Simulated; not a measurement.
NiMoIrPdW: projected density of states with PBE+U

NiMoIrPdW:

```
Ni Mo Pd Ir W
1.0
     2.34460   -1.43138    0.00906
     2.34460    1.43138    0.00906
    -2.20600    0.00000   10.92374
Ni Mo Pd Ir W
1 1 1 1 1
Direct
  0.49838 0.49838 0.29525
  0.31773 0.31773 0.91207
  0.24733 0.24733 0.49061
  0.74982 0.74982 0.10802
  0.68673 0.68673 0.69406
```

The cell was built by a generator and needn't be a form met in nature.

```
Program             : unnamed code
Task                : projected density of states
Functional          : PBE
Potentials or basis : built-in PAW
Cutoff              : 420 eV (not typed: the program's choice for these potentials)
k mesh              : 11 × 11 × 3
Occupations         : fermi-dirac, width 0.05 eV
Spin                : collinear spin, ferromagnetic start
Starting moments    : [1.0, 1.0, 0.0, 0.6, 0.0] μB
Hubbard terms       : Ir d U = 8 eV, Mo d U = 8 eV, Ni d U = 8 eV, Pd d U = 8 eV, W d U = 8 eV
Hubbard projectors  : ortho-atomic (the default)
Double counting     : fll (the default)
```

```
Pressure                             : 57.6 GPa
Largest force                        : 2.402 eV/Å
Band gap on the k mesh               : none (metal or under the smearing width)
Net moment                           : 0.30 μB per cell
Absolute moment                      : 9.89 μB per cell
Site moments                         : Ni +0.97; Mo +3.27; Pd -0.13; Ir -0.62; W -3.01 μB
Density of states at the Fermi level : 1.22 states/eV per cell
```

Forces in eV/Å, atoms in the order of the input:
```
Ni  -0.118  0.048  0.890
Mo  -0.031  0.042 -1.517
Pd  -0.045  0.001 -1.809
Ir   0.243 -0.074  2.388
W   -0.049 -0.017  0.048
```

Stress tensor (GPa, compression positive):
```
67.19  0.23  0.15
 0.23 60.70  0.19
 0.15  0.19 44.84
```

Levels at points of the mesh, in eV from the Fermi level:
Spin up:
| k point | band 38 | band 39 | band 40 | band 41 | band 42 | band 43 | band 44 | band 45 |
| --- | --- | --- | --- | --- | --- | --- | --- | --- |
| (0.00, 0.00, 0.00) | -3.38 | -2.97 | -2.66 | -1.76 | -1.08 | -0.79 | -0.35 | 2.21 |
Spin down:
| k point | band 39 | band 40 | band 41 | band 42 | band 43 | band 44 |
| --- | --- | --- | --- | --- | --- | --- |
| (0.00, 0.00, 0.00) | -2.24 | -1.87 | -1.68 | -1.27 | -0.88 | -0.09 |

States per cell in windows of 0.5 eV (zero at the Fermi level; states under -8 eV left out):
```csv
from (eV),up,down,Ni 3d up,Pd 4d up,Ni 3d down,Ir 5d down,Pd 4d down,Ir 5d up
-8.0,0.67,0.62,0.02,0.00,0.01,0.09,0.10,0.11
-7.5,0.48,0.90,0.06,0.02,0.03,0.28,0.23,0.11
-7.0,1.55,1.46,0.29,0.43,0.06,0.53,0.45,0.27
-6.5,1.52,1.33,0.29,0.57,0.05,0.37,0.42,0.22
-6.0,1.58,1.23,0.37,0.53,0.09,0.25,0.44,0.22
-5.5,1.97,1.73,0.58,0.61,0.33,0.45,0.52,0.28
-5.0,1.88,1.72,0.64,0.52,0.28,0.45,0.54,0.27
-4.5,1.93,1.61,0.58,0.57,0.37,0.40,0.43,0.28
-4.0,1.95,1.59,0.66,0.59,0.49,0.33,0.35,0.24
-3.5,1.67,1.44,0.63,0.45,0.45,0.32,0.28,0.24
-3.0,1.34,1.64,0.52,0.25,0.63,0.30,0.31,0.27
-2.5,0.82,1.85,0.13,0.15,0.72,0.32,0.33,0.27
-2.0,0.53,1.09,0.05,0.03,0.34,0.18,0.21,0.22
-1.5,0.81,0.44,0.07,0.02,0.04,0.10,0.05,0.38
-1.0,0.40,0.31,0.02,0.02,0.02,0.08,0.02,0.14
-0.5,0.34,0.28,0.01,0.02,0.01,0.05,0.01,0.08
0.0,0.34,0.26,0.01,0.02,0.01,0.04,0.01,0.05
0.5,0.34,0.31,0.01,0.01,0.01,0.04,0.01,0.05
1.0,0.43,0.37,0.01,0.01,0.01,0.03,0.01,0.06
1.5,0.51,0.46,0.01,0.01,0.01,0.03,0.01,0.07
2.0,0.64,0.51,0.01,0.02,0.01,0.03,0.01,0.05
2.5,0.64,0.70,0.00,0.02,0.01,0.04,0.01,0.05
3.0,0.60,0.59,0.00,0.01,0.02,0.02,0.01,0.15
3.5,0.73,0.50,0.01,0.01,0.04,0.02,0.01,0.21
4.0,0.50,0.71,0.00,0.01,0.14,0.02,0.01,0.16
4.5,0.61,0.86,0.00,0.01,0.35,0.03,0.01,0.11
5.0,0.47,0.79,0.00,0.01,0.27,0.02,0.01,0.06
5.5,0.59,0.69,0.00,0.01,0.08,0.02,0.00,0.05
6.0,0.49,0.72,0.00,0.01,0.03,0.02,0.00,0.02
6.5,0.57,0.57,0.00,0.01,0.01,0.01,0.00,0.01
7.0,0.62,0.51,0.00,0.01,0.01,0.01,0.00,0.01
7.5,0.58,0.47,0.00,0.00,0.01,0.01,0.00,0.01
```

Eigenvalues of the final occupation matrices:
```
  site  spin  trace               eigenvalues
site 1     1   4.90  0.97 0.98 0.98 0.98 0.99
site 1     2   3.91  0.02 0.96 0.97 0.98 0.98
site 2     1   4.68  0.90 0.94 0.94 0.95 0.95
site 2     2   0.46  0.06 0.06 0.08 0.11 0.15
site 3     1   4.81  0.94 0.96 0.96 0.97 0.97
site 3     2   4.89  0.97 0.97 0.98 0.98 0.98
site 4     1   3.77  0.11 0.90 0.91 0.92 0.94
site 4     2   4.54  0.86 0.89 0.91 0.94 0.95
site 5     1   0.44  0.07 0.08 0.09 0.09 0.11
site 5     2   4.49  0.85 0.86 0.89 0.94 0.95
```

It took 17 min on 8 threads of Intel(R) Xeon(R) Platinum 8375C CPU @ 2.90GHz (Ice Lake), on a shared host, peak memory 4.7 GiB.

Caveat: the magnetic or orbital state may not be the lowest; the pressure on the cell as given is tens of GPa; the U is typed as a test and isn't derived for this compound; forces of over 1 eV/Å show positions far from the minimum, so gaps and moduli don't describe the material at rest; the starting moments weren't kept. The run has no spin-orbit coupling, so splittings on Ir, W are missing.
